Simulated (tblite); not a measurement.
**B2SiH6O (SMILES BB[SiH2]O): IPEA1-xTB**

What is the vertical singlet–triplet gap of B2SiH6O at IPEA1-xTB? 

Program for the calculation: tblite 0.8.0.

18 further runs of the same task are left out: 18 set aside as unsound or not needed.

**1. The system as given**

B2SiH6O has 10 atoms, charge 0, and is taken as a singlet. As SMILES, `BB[SiH2]O`. The shape is that of a GFN2-xTB optimisation. This is one conformer, not always the lowest.

Bond lengths: B1–B2 1.592 Å, B2–Si3 1.972 Å, Si3–O4 1.641 Å, B1–H5 1.178 Å, B1–H6 1.177 Å, B2–H7 1.172 Å, Si3–H8 1.481 Å, Si3–H9 1.467 Å, O4–H10 0.952 Å. Some angles: B1–B2–Si3 117.5°, B2–Si3–O4 115.2°, B1–B2–H7 128.4°, Si3–B2–H7 114.1°, B2–B1–H5 123.4°, B2–B1–H6 122.8°, B2–Si3–H8 111.3°, B2–Si3–H9 116.3°, O4–Si3–H8 107.4°, O4–Si3–H9 98.0°.

**2. Energy and gradient at IPEA1-xTB**

The input, xtb_job.py:

```python
import json
import numpy as np
from ase import Atom, Atoms
from tblite.ase import TBLite
from ase.units import Debye

atoms = Atoms([
    Atom("B", (-0.931320, 1.490060, -0.369350)),
    Atom("B", (0.330480, 0.980790, 0.456260)),
    Atom("Si", (0.765390, -0.940680, 0.362390)),
    Atom("O", (0.011960, -1.769070, -0.837510)),
    Atom("H", (-2.033100, 1.456520, 0.045380)),
    Atom("H", (-0.860200, 1.837020, -1.491490)),
    Atom("H", (1.050970, 1.601910, 1.141710)),
    Atom("H", (0.451640, -1.625350, 1.637160)),
    Atom("H", (2.147280, -1.278410, 0.005890)),
    Atom("H", (-0.933100, -1.752790, -0.950450)),
])
start = atoms.get_positions()

atoms.calc = TBLite(method="IPEA1-xTB", accuracy=0.1, spin_polarization=1.0)
print(f"Potential energy: {atoms.get_potential_energy():.6f} eV")
print(f"Dipole: {np.linalg.norm(atoms.get_dipole_moment()) / Debye:.4f} D")
for a, q in zip(atoms, atoms.get_charges()):
    print(f"{a.symbol}{a.index + 1} {q:+.4f}")
print("Forces (eV/angstrom):")
for a, F in zip(atoms, atoms.get_forces()):
    print(f"{a.symbol:<2} {F[0]:11.6f} {F[1]:11.6f} {F[2]:11.6f}")
json.dump(dict(energy=atoms.get_potential_energy(), forces=atoms.get_forces().tolist(), dipole=atoms.get_dipole_moment().tolist(), charges=atoms.get_charges().tolist(),
               symbols=atoms.get_chemical_symbols(), start=start.tolist(), final=atoms.positions.tolist()), open("results.json", "w"))
```

Run with:

```
python xtb_job.py
```

Log:

```text
------------------------------------------------------------
  cycle        total energy    energy error   density error
------------------------------------------------------------
      1     -13.10361147352  -1.3277186E+01   3.6363745E-01
      2     -13.20076635043  -9.7154877E-02   2.1489714E-01
      3     -13.16880667664   3.1959674E-02   8.2523703E-02
      4     -13.21437887330  -4.5572197E-02   1.1561471E-02
      5     -13.21560065854  -1.2217852E-03   2.0923417E-03
      6     -13.21561996206  -1.9303518E-05   5.6998839E-04
      7     -13.21562061541  -6.5335226E-07   2.1929135E-04
      8     -13.21562068756  -7.2151407E-08   6.2949151E-05
      9     -13.21562069916  -1.1596184E-08   2.7014318E-05
     10     -13.21562069964  -4.8262194E-10   6.9843365E-06
     11     -13.21562069986  -2.2280489E-10   1.7042857E-06
------------------------------------------------------------

 total:                                   0.025 sec
Potential energy: -359.615356 eV
Dipole: 1.4334 D
B1 -0.1031
B2 -0.0868
Si3 +0.2228
O4 -0.2961
H5 +0.0182
H6 +0.0198
H7 +0.0381
H8 -0.0388
H9 -0.0330
H10 +0.2589
Forces (eV/angstrom):
B    -0.453290    0.549044   -0.148519
B     0.531905    0.218496    0.503550
Si    0.286153   -2.851804   -0.864233
O     0.390096    1.205825    1.667785
H    -0.577862   -0.058278    0.086861
H    -0.073308    0.106066   -0.612470
H     0.413845    0.553777    0.429485
H     0.254778    0.552431   -0.571603
H    -0.543030    0.242553    0.230445
H    -0.229287   -0.518111   -0.721300
```

It took 0.46 s on 1 thread of Intel Xeon at 2.50GHz (Skylake/Cascade Lake), shared host.

**3. The triplet, same level**

The input, input.xyz:

```xyz
10

B     -0.931320     1.490060    -0.369350
B      0.330480     0.980790     0.456260
Si     0.765390    -0.940680     0.362390
O      0.011960    -1.769070    -0.837510
H     -2.033100     1.456520     0.045380
H     -0.860200     1.837020    -1.491490
H      1.050970     1.601910     1.141710
H      0.451640    -1.625350     1.637160
H      2.147280    -1.278410     0.005890
H     -0.933100    -1.752790    -0.950450
```

The input, xtb_job.py:

```python
"""IPEA1-xTB energy and gradient"""
import json
import numpy as np
from tblite.interface import Calculator
from tblite.interface import symbols_to_numbers

symbols = list(map(str, np.loadtxt("input.xyz", skiprows=2, usecols=0, dtype=str, ndmin=1)))
numbers = np.array(symbols_to_numbers(symbols))
positions = np.loadtxt("input.xyz", skiprows=2, usecols=(1, 2, 3), ndmin=2) / 0.5291772

calc = Calculator("IPEA1-xTB", numbers, positions, charge=0, uhf=2)
calc.set("accuracy", 0.1)
calc.add("spin-polarization", 1.0)
wfn = calc.singlepoint()

print(f"Total energy: {wfn.get('energy'):.8f} Eh")
eps = np.atleast_2d(wfn.get("orbital-energies")) * 27.211386
occ = np.atleast_2d(wfn.get("orbital-occupations"))
filled = occ.sum(axis=0) if eps.shape[0] == 1 else occ[0]
homo = np.nonzero(filled > 0.5)[0].max()
print(f"HOMO {eps[0, homo]:.4f} eV")
if homo + 1 < eps.shape[1]:
    print(f"LUMO {eps[0, homo + 1]:.4f} eV, gap {eps[0, homo + 1] - eps[0, homo]:.4f} eV")
mu = wfn.get("dipole") * 2.541746
print(f"Dipole moment: {np.linalg.norm(mu):.4f} D, components " + " ".join(f"{c:.4f}" for c in mu))
q = wfn.get("charges")
g = wfn.get("gradient")
print("atom     charge      dE/dx        dE/dy        dE/dz   (Eh/bohr)")
for i, s in enumerate(symbols):
    print(f"{s:<2}{i + 1:<3} {q[i]:9.4f} {g[i, 0]:12.7f} {g[i, 1]:12.7f} {g[i, 2]:12.7f}")
print(f"gradient norm {np.linalg.norm(g):.6f} Eh/bohr")
out = {k: np.asarray(wfn.get(k)).tolist() for k in ("energy", "gradient", "charges", "dipole", "orbital-energies", "orbital-occupations")}
out.update(symbols=symbols, positions=(positions * 0.529177210903).tolist())
json.dump(out, open("results.json", "w"))
```

Run with:

```
python xtb_job.py
```

Log:

```text
------------------------------------------------------------
  cycle        total energy    energy error   density error
------------------------------------------------------------
      1     -12.99349011173  -1.3167065E+01   4.0822284E-01
      2     -13.08675782949  -9.3267718E-02   2.4437430E-01
      3     -13.03379692605   5.2960903E-02   9.1970532E-02
      4     -13.10394690532  -7.0149979E-02   1.7171036E-02
      5     -13.10646083495  -2.5139296E-03   6.7161094E-03
      6     -13.10647445550  -1.3620545E-05   3.0291595E-03
      7     -13.10651163222  -3.7176716E-05   1.2703022E-03
      8     -13.10651404279  -2.4105780E-06   4.1875630E-04
      9     -13.10651454727  -5.0447697E-07   1.1677404E-04
     10     -13.10651459491  -4.7640604E-08   4.1060136E-05
     11     -13.10651459536  -4.5229420E-10   1.1910693E-05
     12     -13.10651459606  -6.9136163E-10   2.4264317E-06
     13     -13.10651459606  -7.9953821E-12   1.7014038E-06
------------------------------------------------------------

 total:                                   0.029 sec
Total energy: -13.10651460 Eh
HOMO -8.9664 eV
LUMO -7.8191 eV, gap 1.1473 eV
Dipole moment: 1.7340 D, components -0.7941 -1.4901 0.3947
atom     charge      dE/dx        dE/dy        dE/dz   (Eh/bohr)
B 1     -0.0422    0.0341037    0.0005109    0.0252753
B 2     -0.1821   -0.0387807    0.0178227   -0.0251548
Si3      0.2679    0.0008956    0.0340840    0.0195192
O 4     -0.2928   -0.0075531   -0.0290609   -0.0360801
H 5     -0.0062    0.0127507   -0.0043148   -0.0053446
H 6     -0.0060   -0.0000385   -0.0086514    0.0128309
H 7      0.0308   -0.0108465   -0.0057456   -0.0098557
H 8     -0.0119   -0.0016003   -0.0091480    0.0086127
H 9     -0.0147    0.0068372   -0.0065342   -0.0027565
H 10     0.2572    0.0042319    0.0110372    0.0129535
gradient norm 0.096257 Eh/bohr
```

Run time: 0.45 s. Hardware: 1 thread of Intel Xeon at 2.50GHz (Skylake/Cascade Lake), shared host.

**4. Results**

Level: IPEA1-xTB.

```
                                        quantity         value
                           singlet: total energy  -13.21562 Eh
                          singlet: dipole moment        1.43 D
               singlet: largest force on an atom    2.994 eV/Å
                           triplet: total energy  -13.10651 Eh
                          triplet: dipole moment        1.73 D
  triplet: HOMO energy (as the program lists it)      -8.97 eV
  triplet: LUMO energy (as the program lists it)      -7.82 eV
               triplet: largest force on an atom    2.548 eV/Å
vertical energy of the triplet above the singlet      2.969 eV
```

In words: At this shape the triplet lies 2.97 eV (286 kJ/mol) above the singlet. The largest force (singlet) is 2.99 eV/Å: the shape isn't a stationary point for this species at this level.
